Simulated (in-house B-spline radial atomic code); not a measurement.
**Fl⁺: a fraction of an electron removed from 7p**

Aim: the energy of Fl⁺ as a fraction of an electron is removed from 7p, to see how far it bends away from a straight line.

Program: in-house B-spline radial atomic code version 1. Level of theory: scalar-relativistic (spin-free one-electron X2C) SCAN, spin-polarised, spherical fractional occupations, Fermi nucleus, basis-set limit. These are calculated values, not measurements, unless marked.

### Step 1. Starting point

* element: flerovium (Z = 114)
* charge: +1
* electrons: 113
* configuration: [Rn] 5f14 6d10 7s2 7p1
* Hamiltonian: scalar-relativistic (X2C)
* nucleus: Fermi, rms radius 6.104 fm

The outer shells:

[Rn] 5f14 6d10 7s2 7p1
```
[Rn] core
5f [↑↓][↑↓][↑↓][↑↓][↑↓][↑↓][↑↓]
6d [↑↓][↑↓][↑↓][↑↓][↑↓]
7s [↑↓]
7p [↑ ][  ][  ]
```

Where spins are not typed, each open shell is filled with up spins first.

### Step 2. The start, at fraction 0

Input settings:

```ini
Z = 114
electrons = 113.0
configuration = [Rn] 5f14 6d10 7s2 7p1
hamiltonian = x2c
method = scan,scan
spin_polarised = True
nucleus = fermi
rms_radius = 6.103572572549927
mass_number = 290
atomic_mass = 290.191875
speed_of_light = 137.035999084
```

Results of the run (chosen fields of its result record, rounded):

```text
status: converged
scf [iteration, energy, orbital gradient]:
  - [1, -49362.8142286, 0.556]
  - [2, -49362.8589528, 0.00563]
  - [3, -49362.8591231, 0.00299]
  - [4, -49362.8591399, 0.0017]
  - [5, -49362.859146, 0.000327]
  - [6, -49362.8591462, 7.43e-05]
  - [7, -49362.8591463, 5.35e-05]
  - [8, -49362.8591463, 1.02e-05]
  - [9, -49362.8591463, 1.95e-06]
  - [10, -49362.8591463, 2.82e-07]
energy [hartree]: {"total": -49362.8591463, "kinetic": 71915.7582784, "nuclear": -138102.156355, "coulomb": 17569.140604, "xc": -745.601673624}
orbitals [hartree, bohr; first row names the columns]:
  - ["name", "occ", "eps", "<r>", "<r^2>", "<1/r>", "r_max"]
  - ["1s up", 1.0, -7373.4662, 0.0084051, 0.00010871, 247.63, 0.0038533]
  - ["1s down", 1.0, -7373.4658, 0.0084051, 0.00010871, 247.63, 0.0038533]
  - ["2s up", 1.0, -1514.9072, 0.038485, 0.0018363, 62.495, 0.032773]
  - ["2s down", 1.0, -1514.907, 0.038485, 0.0018363, 62.495, 0.032773]
  - ["2p up", 3.0, -1144.3511, 0.039293, 0.0019238, 33.831, 0.029748]
  - ["2p down", 3.0, -1144.3508, 0.039293, 0.0019238, 33.831, 0.029748]
  - ["3s up", 1.0, -408.8686, 0.1032, 0.012385, 20.678, 0.096252]
  - ["3s down", 1.0, -408.86829, 0.1032, 0.012385, 20.678, 0.096252]
  - ["3p up", 3.0, -309.84456, 0.11245, 0.01483, 13.292, 0.10412]
  - ["3p down", 3.0, -309.84427, 0.11245, 0.01483, 13.292, 0.10412]
  - ["3d up", 5.0, -243.59362, 0.1058, 0.013085, 11.326, 0.087378]
  - ["3d down", 5.0, -243.5934, 0.1058, 0.013085, 11.326, 0.087378]
  - ["4s up", 1.0, -118.47927, 0.22186, 0.055826, 8.429, 0.21421]
  - ["4s down", 1.0, -118.47905, 0.22186, 0.055826, 8.4289, 0.21421]
  - ["4p up", 3.0, -86.253024, 0.24818, 0.070189, 5.9918, 0.23848]
  - ["4p down", 3.0, -86.252847, 0.24818, 0.070189, 5.9918, 0.23848]
  - ["4d up", 5.0, -61.393627, 0.25939, 0.077417, 5.157, 0.24376]
  - ["4d down", 5.0, -61.393399, 0.25939, 0.077417, 5.157, 0.24376]
  - ["5s up", 1.0, -31.536843, 0.43866, 0.21538, 3.7691, 0.42631]
  - ["5s down", 1.0, -31.537248, 0.43867, 0.2154, 3.7689, 0.42632]
  - ["5p up", 3.0, -20.740679, 0.50385, 0.28496, 2.8317, 0.48641]
  - ["5p down", 3.0, -20.741842, 0.50387, 0.28499, 2.8315, 0.48642]
  - ["4f up", 7.0, -40.019768, 0.24628, 0.069853, 4.7483, 0.20539]
  - ["4f down", 7.0, -40.019486, 0.24628, 0.069853, 4.7483, 0.20539]
  - ["5d up", 5.0, -11.711548, 0.57165, 0.36998, 2.3653, 0.53775]
  - ["5d down", 5.0, -11.712541, 0.57166, 0.37001, 2.3652, 0.53775]
  - ["6s up", 1.0, -6.1426152, 0.88942, 0.88082, 1.6485, 0.84082]
  - ["6s down", 1.0, -6.1475187, 0.89042, 0.88304, 1.6468, 0.8409]
  - ["6p up", 3.0, -3.1837939, 1.0993, 1.3505, 1.2107, 1.0088]
  - ["6p down", 3.0, -3.1939198, 1.1005, 1.3532, 1.2089, 1.0096]
  - ["5f up", 7.0, -3.8770582, 0.67339, 0.52562, 1.9263, 0.58819]
  - ["5f down", 7.0, -3.8765817, 0.67344, 0.52579, 1.9263, 0.58815]
  - ["6d up", 5.0, -0.90007192, 1.5486, 2.7556, 0.83599, 1.2966]
  - ["6d down", 5.0, -0.9013749, 1.5342, 2.6954, 0.84246, 1.2928]
  - ["7s up", 1.0, -0.83191747, 2.1809, 5.3431, 0.60062, 1.9074]
  - ["7s down", 1.0, -0.8134688, 2.1405, 5.1317, 0.61387, 1.9034]
  - ["7p up", 1.0, -0.36751486, 3.1032, 10.863, 0.40007, 2.658]
sum_r [bohr^k]: {"-1": 1324.168, "1": 60.50605, "2": 74.21254}
```

It took 0.61 s on 1 thread, shared host.

Meta-GGA runs start from a PBE run whose iterations are not counted.

### Step 3. 0.07 electron removed from 7p

Changes to the settings of step 2:

```diff
@@ -1,4 +1,4 @@
 Z = 114
-electrons = 113.0
-configuration = [Rn] 5f14 6d10 7s2 7p1
+electrons = 112.93
+configuration = [Rn] 5f14 6d10 7s2 7p0.93
 hamiltonian = x2c
```

Result record:

```text
status: converged
iterations: 10
energy [hartree]: {"total": -49362.8328508, "kinetic": 71915.7331719, "nuclear": -138099.750759, "coulomb": 17566.7698177, "xc": -745.585081001}
orbitals [hartree, bohr; first row names the columns]:
  - ["name", "occ", "eps", "<r>"]
  - ["1s up", 1.0, -7373.4873, 0.0084051]
  - ["1s down", 1.0, -7373.4869, 0.0084051]
  - ["2s up", 1.0, -1514.9282, 0.038485]
  - ["2s down", 1.0, -1514.9281, 0.038485]
  - ["2p up", 3.0, -1144.3721, 0.039293]
  - ["2p down", 3.0, -1144.3719, 0.039293]
  - ["3s up", 1.0, -408.88962, 0.1032]
  - ["3s down", 1.0, -408.88933, 0.1032]
  - ["3p up", 3.0, -309.86558, 0.11245]
  - ["3p down", 3.0, -309.8653, 0.11245]
  - ["3d up", 5.0, -243.61464, 0.1058]
  - ["3d down", 5.0, -243.61443, 0.1058]
  - ["4s up", 1.0, -118.50029, 0.22186]
  - ["4s down", 1.0, -118.50008, 0.22186]
  - ["4p up", 3.0, -86.274045, 0.24818]
  - ["4p down", 3.0, -86.273877, 0.24818]
  - ["4d up", 5.0, -61.414643, 0.25939]
  - ["4d down", 5.0, -61.414429, 0.25939]
  - ["5s up", 1.0, -31.557878, 0.43866]
  - ["5s down", 1.0, -31.558268, 0.43867]
  - ["5p up", 3.0, -20.761743, 0.50385]
  - ["5p down", 3.0, -20.762855, 0.50387]
  - ["4f up", 7.0, -40.040783, 0.24628]
  - ["4f down", 7.0, -40.040517, 0.24628]
  - ["5d up", 5.0, -11.732604, 0.57165]
  - ["5d down", 5.0, -11.733554, 0.57166]
  - ["6s up", 1.0, -6.1637728, 0.88944]
  - ["6s down", 1.0, -6.168492, 0.89041]
  - ["6p up", 3.0, -3.2050302, 1.0993]
  - ["6p down", 3.0, -3.2148619, 1.1005]
  - ["5f up", 7.0, -3.8980573, 0.67339]
  - ["5f down", 7.0, -3.8975973, 0.67344]
  - ["6d up", 5.0, -0.92084977, 1.5476]
  - ["6d down", 5.0, -0.92227392, 1.5337]
  - ["7s up", 1.0, -0.85186479, 2.1769]
  - ["7s down", 1.0, -0.83384363, 2.1382]
  - ["7p up", 0.93, -0.38378167, 3.0818]
sum_r [bohr^k]: {"-1": 1324.147, "1": 60.2556, "2": 73.23934}
energy_minus_base [hartree]: 0.0262955043
```

It took 0.48 s on 1 thread, shared host.

energy_minus_base is the energy less that of the reference run.

### Step 4. 0.13 electron removed from 7p

Changes to the settings of step 3:

```diff
@@ -1,4 +1,4 @@
 Z = 114
-electrons = 112.93
-configuration = [Rn] 5f14 6d10 7s2 7p0.93
+electrons = 112.87
+configuration = [Rn] 5f14 6d10 7s2 7p0.87
 hamiltonian = x2c
```

Result record:

```text
status: converged
iterations: 10
energy [hartree]: {"total": -49362.8094061, "kinetic": 71915.7109114, "nuclear": -138097.669076, "coulomb": 17564.7195321, "xc": -745.570773441}
orbitals [hartree, bohr; first row names the columns]:
  - ["name", "occ", "eps", "<r>"]
  - ["1s up", 1.0, -7373.5056, 0.0084051]
  - ["1s down", 1.0, -7373.5052, 0.0084051]
  - ["2s up", 1.0, -1514.9464, 0.038485]
  - ["2s down", 1.0, -1514.9463, 0.038485]
  - ["2p up", 3.0, -1144.3904, 0.039293]
  - ["2p down", 3.0, -1144.3901, 0.039293]
  - ["3s up", 1.0, -408.9078, 0.1032]
  - ["3s down", 1.0, -408.90753, 0.1032]
  - ["3p up", 3.0, -309.88377, 0.11245]
  - ["3p down", 3.0, -309.88351, 0.11245]
  - ["3d up", 5.0, -243.63283, 0.1058]
  - ["3d down", 5.0, -243.63263, 0.1058]
  - ["4s up", 1.0, -118.51848, 0.22186]
  - ["4s down", 1.0, -118.51828, 0.22186]
  - ["4p up", 3.0, -86.292233, 0.24818]
  - ["4p down", 3.0, -86.292075, 0.24818]
  - ["4d up", 5.0, -61.432828, 0.25939]
  - ["4d down", 5.0, -61.432626, 0.25939]
  - ["5s up", 1.0, -31.57608, 0.43866]
  - ["5s down", 1.0, -31.576456, 0.43867]
  - ["5p up", 3.0, -20.779971, 0.50385]
  - ["5p down", 3.0, -20.781036, 0.50387]
  - ["4f up", 7.0, -40.058965, 0.24628]
  - ["4f down", 7.0, -40.058714, 0.24628]
  - ["5d up", 5.0, -11.750826, 0.57165]
  - ["5d down", 5.0, -11.751735, 0.57166]
  - ["6s up", 1.0, -6.1820889, 0.88946]
  - ["6s down", 1.0, -6.1866362, 0.8904]
  - ["6p up", 3.0, -3.2234269, 1.0993]
  - ["6p down", 3.0, -3.2329752, 1.1005]
  - ["5f up", 7.0, -3.9162258, 0.67339]
  - ["5f down", 7.0, -3.9157809, 0.67344]
  - ["6d up", 5.0, -0.93883741, 1.5467]
  - ["6d down", 5.0, -0.94035065, 1.5333]
  - ["7s up", 1.0, -0.86901503, 2.1732]
  - ["7s down", 1.0, -0.85146762, 2.1363]
  - ["7p up", 0.87, -0.39770775, 3.0642]
sum_r [bohr^k]: {"-1": 1324.129, "1": 60.04342, "2": 72.42616}
energy_minus_base [hartree]: 0.0497402716
```

It took 0.5 s on 1 thread, shared host.

### Step 5. 0.34 electron removed from 7p

Changes to the settings of step 4:

```diff
@@ -1,4 +1,4 @@
 Z = 114
-electrons = 112.87
-configuration = [Rn] 5f14 6d10 7s2 7p0.87
+electrons = 112.66
+configuration = [Rn] 5f14 6d10 7s2 7p0.66
 hamiltonian = x2c
```

Result record:

```text
status: converged
iterations: 10
energy [hartree]: {"total": -49362.7207791, "kinetic": 71915.6272065, "nuclear": -138090.25028, "coulomb": 17557.4226351, "xc": -745.520340428}
orbitals [hartree, bohr; first row names the columns]:
  - ["name", "occ", "eps", "<r>"]
  - ["1s up", 1.0, -7373.5708, 0.0084051]
  - ["1s down", 1.0, -7373.5705, 0.0084051]
  - ["2s up", 1.0, -1515.0113, 0.038485]
  - ["2s down", 1.0, -1515.0113, 0.038485]
  - ["2p up", 3.0, -1144.4553, 0.039293]
  - ["2p down", 3.0, -1144.4551, 0.039293]
  - ["3s up", 1.0, -408.9726, 0.1032]
  - ["3s down", 1.0, -408.97238, 0.1032]
  - ["3p up", 3.0, -309.94858, 0.11245]
  - ["3p down", 3.0, -309.94836, 0.11245]
  - ["3d up", 5.0, -243.69762, 0.1058]
  - ["3d down", 5.0, -243.69747, 0.1058]
  - ["4s up", 1.0, -118.58328, 0.22186]
  - ["4s down", 1.0, -118.58312, 0.22186]
  - ["4p up", 3.0, -86.357037, 0.24818]
  - ["4p down", 3.0, -86.356914, 0.24818]
  - ["4d up", 5.0, -61.497619, 0.25939]
  - ["4d down", 5.0, -61.497461, 0.25939]
  - ["5s up", 1.0, -31.640937, 0.43866]
  - ["5s down", 1.0, -31.641255, 0.43867]
  - ["5p up", 3.0, -20.844931, 0.50386]
  - ["5p down", 3.0, -20.845809, 0.50387]
  - ["4f up", 7.0, -40.123748, 0.24628]
  - ["4f down", 7.0, -40.123551, 0.24628]
  - ["5d up", 5.0, -11.815758, 0.57165]
  - ["5d down", 5.0, -11.816506, 0.57166]
  - ["6s up", 1.0, -6.2474313, 0.88956]
  - ["6s down", 1.0, -6.2512554, 0.89038]
  - ["6p up", 3.0, -3.2891771, 1.0994]
  - ["6p down", 3.0, -3.2974534, 1.1005]
  - ["5f up", 7.0, -3.9809471, 0.67339]
  - ["5f down", 7.0, -3.9805631, 0.67344]
  - ["6d up", 5.0, -1.0030088, 1.5432]
  - ["6d down", 5.0, -1.0047078, 1.5319]
  - ["7s up", 1.0, -0.92929245, 2.1588]
  - ["7s down", 1.0, -0.91422609, 2.1293]
  - ["7p up", 0.66, -0.44632907, 3.0084]
sum_r [bohr^k]: {"-1": 1324.064, "1": 59.31705, "2": 69.71361}
energy_minus_base [hartree]: 0.138367233
```

Run time: 0.5 s. Hardware: 1 thread, shared host.

### Step 6. 0.41 electron removed from 7p

Changes to the settings of step 5:

```diff
@@ -1,4 +1,4 @@
 Z = 114
-electrons = 112.66
-configuration = [Rn] 5f14 6d10 7s2 7p0.66
+electrons = 112.59
+configuration = [Rn] 5f14 6d10 7s2 7p0.59
 hamiltonian = x2c
```

Result record:

```text
status: converged
iterations: 10
energy [hartree]: {"total": -49362.6889701, "kinetic": 71915.597135, "nuclear": -138087.73484, "coulomb": 17554.952232, "xc": -745.503496705}
orbitals [hartree, bohr; first row names the columns]:
  - ["name", "occ", "eps", "<r>"]
  - ["1s up", 1.0, -7373.5929, 0.0084051]
  - ["1s down", 1.0, -7373.5926, 0.0084051]
  - ["2s up", 1.0, -1515.0333, 0.038485]
  - ["2s down", 1.0, -1515.0333, 0.038485]
  - ["2p up", 3.0, -1144.4773, 0.039293]
  - ["2p down", 3.0, -1144.4771, 0.039293]
  - ["3s up", 1.0, -408.99457, 0.1032]
  - ["3s down", 1.0, -408.99437, 0.1032]
  - ["3p up", 3.0, -309.97054, 0.11245]
  - ["3p down", 3.0, -309.97035, 0.11245]
  - ["3d up", 5.0, -243.71958, 0.1058]
  - ["3d down", 5.0, -243.71944, 0.1058]
  - ["4s up", 1.0, -118.60524, 0.22186]
  - ["4s down", 1.0, -118.6051, 0.22186]
  - ["4p up", 3.0, -86.379002, 0.24818]
  - ["4p down", 3.0, -86.37889, 0.24818]
  - ["4d up", 5.0, -61.519578, 0.25939]
  - ["4d down", 5.0, -61.519436, 0.25939]
  - ["5s up", 1.0, -31.662922, 0.43866]
  - ["5s down", 1.0, -31.663217, 0.43867]
  - ["5p up", 3.0, -20.866955, 0.50386]
  - ["5p down", 3.0, -20.867761, 0.50387]
  - ["4f up", 7.0, -40.145705, 0.24628]
  - ["4f down", 7.0, -40.145527, 0.24628]
  - ["5d up", 5.0, -11.837772, 0.57165]
  - ["5d down", 5.0, -11.838458, 0.57166]
  - ["6s up", 1.0, -6.2696133, 0.8896]
  - ["6s down", 1.0, -6.2731479, 0.89037]
  - ["6p up", 3.0, -3.3115501, 1.0995]
  - ["6p down", 3.0, -3.3192859, 1.1005]
  - ["5f up", 7.0, -4.002879, 0.6734]
  - ["5f down", 7.0, -4.0025192, 0.67343]
  - ["6d up", 5.0, -1.0247951, 1.5418]
  - ["6d down", 5.0, -1.0265036, 1.5314]
  - ["7s up", 1.0, -0.9494445, 2.1536]
  - ["7s down", 1.0, -0.93548711, 2.1269]
  - ["7p up", 0.59, -0.4624975, 2.9914]
sum_r [bohr^k]: {"-1": 1324.042, "1": 59.07993, "2": 68.84975}
energy_minus_base [hartree]: 0.17017628
```

It took 0.51 s on 1 thread, shared host.

### Step 7. 0.5 electron removed from 7p

Changes to the settings of step 6:

```diff
@@ -1,4 +1,4 @@
 Z = 114
-electrons = 112.59
-configuration = [Rn] 5f14 6d10 7s2 7p0.59
+electrons = 112.5
+configuration = [Rn] 5f14 6d10 7s2 7p0.5
 hamiltonian = x2c
```

Result record:

```text
status: converged
iterations: 10
energy [hartree]: {"total": -49362.6464111, "kinetic": 71915.5567652, "nuclear": -138084.472024, "coulomb": 17551.7507352, "xc": -745.481887146}
orbitals [hartree, bohr; first row names the columns]:
  - ["name", "occ", "eps", "<r>"]
  - ["1s up", 1.0, -7373.6216, 0.0084051]
  - ["1s down", 1.0, -7373.6213, 0.0084051]
  - ["2s up", 1.0, -1515.0619, 0.038485]
  - ["2s down", 1.0, -1515.0618, 0.038485]
  - ["2p up", 3.0, -1144.5058, 0.039293]
  - ["2p down", 3.0, -1144.5056, 0.039293]
  - ["3s up", 1.0, -409.02305, 0.1032]
  - ["3s down", 1.0, -409.02288, 0.1032]
  - ["3p up", 3.0, -309.99902, 0.11245]
  - ["3p down", 3.0, -309.99886, 0.11245]
  - ["3d up", 5.0, -243.74806, 0.1058]
  - ["3d down", 5.0, -243.74794, 0.1058]
  - ["4s up", 1.0, -118.63372, 0.22186]
  - ["4s down", 1.0, -118.6336, 0.22186]
  - ["4p up", 3.0, -86.407486, 0.24818]
  - ["4p down", 3.0, -86.40739, 0.24818]
  - ["4d up", 5.0, -61.548055, 0.25939]
  - ["4d down", 5.0, -61.547933, 0.25939]
  - ["5s up", 1.0, -31.691434, 0.43866]
  - ["5s down", 1.0, -31.691696, 0.43867]
  - ["5p up", 3.0, -20.895519, 0.50386]
  - ["5p down", 3.0, -20.896227, 0.50387]
  - ["4f up", 7.0, -40.174178, 0.24628]
  - ["4f down", 7.0, -40.174026, 0.24628]
  - ["5d up", 5.0, -11.866322, 0.57165]
  - ["5d down", 5.0, -11.866924, 0.57166]
  - ["6s up", 1.0, -6.2984079, 0.88966]
  - ["6s down", 1.0, -6.3015307, 0.89035]
  - ["6p up", 3.0, -3.3406412, 1.0995]
  - ["6p down", 3.0, -3.3475808, 1.1005]
  - ["5f up", 7.0, -4.0313155, 0.6734]
  - ["5f down", 7.0, -4.0309909, 0.67343]
  - ["6d up", 5.0, -1.0530817, 1.54]
  - ["6d down", 5.0, -1.0547541, 1.5308]
  - ["7s up", 1.0, -0.97538593, 2.1468]
  - ["7s down", 1.0, -0.96305083, 2.1238]
  - ["7p up", 0.5, -0.48325003, 2.9705]
sum_r [bohr^k]: {"-1": 1324.013, "1": 58.77831, "2": 67.76474}
energy_minus_base [hartree]: 0.212735267
```

Wall time 0.51 s (1 thread, shared host).

### Step 8. 0.51 electron removed from 7p

Changes to the settings of step 7:

```diff
@@ -1,4 +1,4 @@
 Z = 114
-electrons = 112.5
-configuration = [Rn] 5f14 6d10 7s2 7p0.5
+electrons = 112.49
+configuration = [Rn] 5f14 6d10 7s2 7p0.49
 hamiltonian = x2c
```

Result record:

```text
status: converged
iterations: 10
energy [hartree]: {"total": -49362.6415671, "kinetic": 71915.5521591, "nuclear": -138084.107575, "coulomb": 17551.3933405, "xc": -745.479491566}
orbitals [hartree, bohr; first row names the columns]:
  - ["name", "occ", "eps", "<r>"]
  - ["1s up", 1.0, -7373.6248, 0.0084051]
  - ["1s down", 1.0, -7373.6245, 0.0084051]
  - ["2s up", 1.0, -1515.0651, 0.038485]
  - ["2s down", 1.0, -1515.065, 0.038485]
  - ["2p up", 3.0, -1144.509, 0.039293]
  - ["2p down", 3.0, -1144.5088, 0.039293]
  - ["3s up", 1.0, -409.02623, 0.1032]
  - ["3s down", 1.0, -409.02606, 0.1032]
  - ["3p up", 3.0, -310.0022, 0.11245]
  - ["3p down", 3.0, -310.00204, 0.11245]
  - ["3d up", 5.0, -243.75124, 0.1058]
  - ["3d down", 5.0, -243.75112, 0.1058]
  - ["4s up", 1.0, -118.6369, 0.22186]
  - ["4s down", 1.0, -118.63678, 0.22186]
  - ["4p up", 3.0, -86.410667, 0.24818]
  - ["4p down", 3.0, -86.410573, 0.24818]
  - ["4d up", 5.0, -61.551236, 0.25939]
  - ["4d down", 5.0, -61.551115, 0.25939]
  - ["5s up", 1.0, -31.694619, 0.43866]
  - ["5s down", 1.0, -31.694876, 0.43867]
  - ["5p up", 3.0, -20.89871, 0.50386]
  - ["5p down", 3.0, -20.899406, 0.50387]
  - ["4f up", 7.0, -40.177358, 0.24628]
  - ["4f down", 7.0, -40.177208, 0.24628]
  - ["5d up", 5.0, -11.86951, 0.57165]
  - ["5d down", 5.0, -11.870103, 0.57166]
  - ["6s up", 1.0, -6.3016257, 0.88967]
  - ["6s down", 1.0, -6.3047, 0.89035]
  - ["6p up", 3.0, -3.3438959, 1.0995]
  - ["6p down", 3.0, -3.3507395, 1.1005]
  - ["5f up", 7.0, -4.0344909, 0.6734]
  - ["5f down", 7.0, -4.0341706, 0.67343]
  - ["6d up", 5.0, -1.0562434, 1.5398]
  - ["6d down", 5.0, -1.0579081, 1.5308]
  - ["7s up", 1.0, -0.97827029, 2.1461]
  - ["7s down", 1.0, -0.96612861, 2.1235]
  - ["7p up", 0.49, -0.48555269, 2.9682]
sum_r [bohr^k]: {"-1": 1324.01, "1": 58.74501, "2": 67.64585}
energy_minus_base [hartree]: 0.217579281
```

Wall time 0.5 s (1 thread, shared host).

(Continued in part 2 of 2.)
